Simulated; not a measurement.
# CdO: the cost of one run

Method: DFT PBE, scalar-relativistic, plane waves, PAW.

1 further run of the same task is left out (set aside as unsound or not needed).

## (1) The starting structure

The structure is orthorhombic, space group Cmmm (No. 65). Conventional cell: a = 6.722 Å, b = 7.923 Å, c = 3.412 Å, α = 90.00°, β = 90.00°, γ = 90.00°. Around Cd (site symmetry mmm) lie 2 O at 1.98 Å. Cd (site symmetry mmm) is surrounded by 4 O at 2.20 Å. Around O (site symmetry 2mm) lie 3 Cd at 1.98 to 2.20 Å.

As a file:

```xyz
4
Lattice="3.3608 -3.9617 0.0000 3.3608 3.9617 0.0000 0.0000 0.0000 3.4117" Properties=species:S:1:pos:R:3 pbc="T T T"
Cd    0.0000    0.0000    0.0000
Cd    3.3608    0.0000    1.7058
O     4.7462    0.0000    0.0000
O     1.9754    0.0000    0.0000
```

The cell was relaxed beforehand at this level, from a generated guess; it needn't be the stable form of this composition. At a tolerance of 0.05 Å it has space group Cmmm (No. 65); it has 22.71 Å³/atom, an uncorrected energy of -0.65 eV/atom over the elements.

## (2) Bands, states and charges

input.yaml

```yaml
crystal:
  lattice:
    - [3.3607610029, -3.9617267747, 0.0]
    - [3.3607610029, 3.9617267747, 0.0]
    - [0.0, 0.0, 3.4116857003]
  atoms:
    - { symbol: Cd, position: [0.0, 0.0, 0.0] }
    - { symbol: Cd, position: [0.5, 0.5, 0.5] }
    - { symbol: O, position: [0.7061125298, 0.7061125298, 0.0] }
    - { symbol: O, position: [0.2938874702, 0.2938874702, 0.0] }
basis:
  ecutwfc: 420
kpoints:
  mp_grid: { grid: [10, 10, 14] }
  band_path:
    path:
      - [[0.0, 0.0, 0.0], [-0.5, 0.5, 0.0], [-0.42990624, 0.57009376, 0.0]]
      - [[0.42990624, 0.42990624, 0.0], [0.0, 0.0, 0.0], [0.0, 0.0, 0.5], [0.42990624, 0.42990624, 0.5]]
      - [[-0.42990624, 0.57009376, 0.5], [-0.5, 0.5, 0.5], [-0.5, 0.5, 0.0]]
      - [[0.0, 0.0, 0.0], [0.0, 0.5, 0.0], [0.0, 0.5, 0.5], [0.0, 0.0, 0.5], [-0.5, 0.5, 0.5]]
    npoints: 14
hamiltonian:
  xc: pbe
scf:
  occupations: { method: gaussian, width: 0.1 }
  n_extra_bands: 10
output:
  forces: true
  stress: true
  eigenvalues: true
  populations: true
  dos: { projected: true, de: 0.02, nscf_kmesh: { grid: [12, 12, 17] } }
  bader: true
  write_density: true
  write_potential: true
  elf: true
  volumetric_format: npy
```

Started as:

```bash
$ dft run input.yaml --threads 1 --pin off --max-ram 2560MiB --backend cpu --events-out ev --progress --plain --runs-dir out
```

What time and memory should one allow on 1 thread of Intel Xeon Platinum 8488C (Sapphire Rapids), shared host?

About 1.8 min, with a peak of 1.1 GiB.
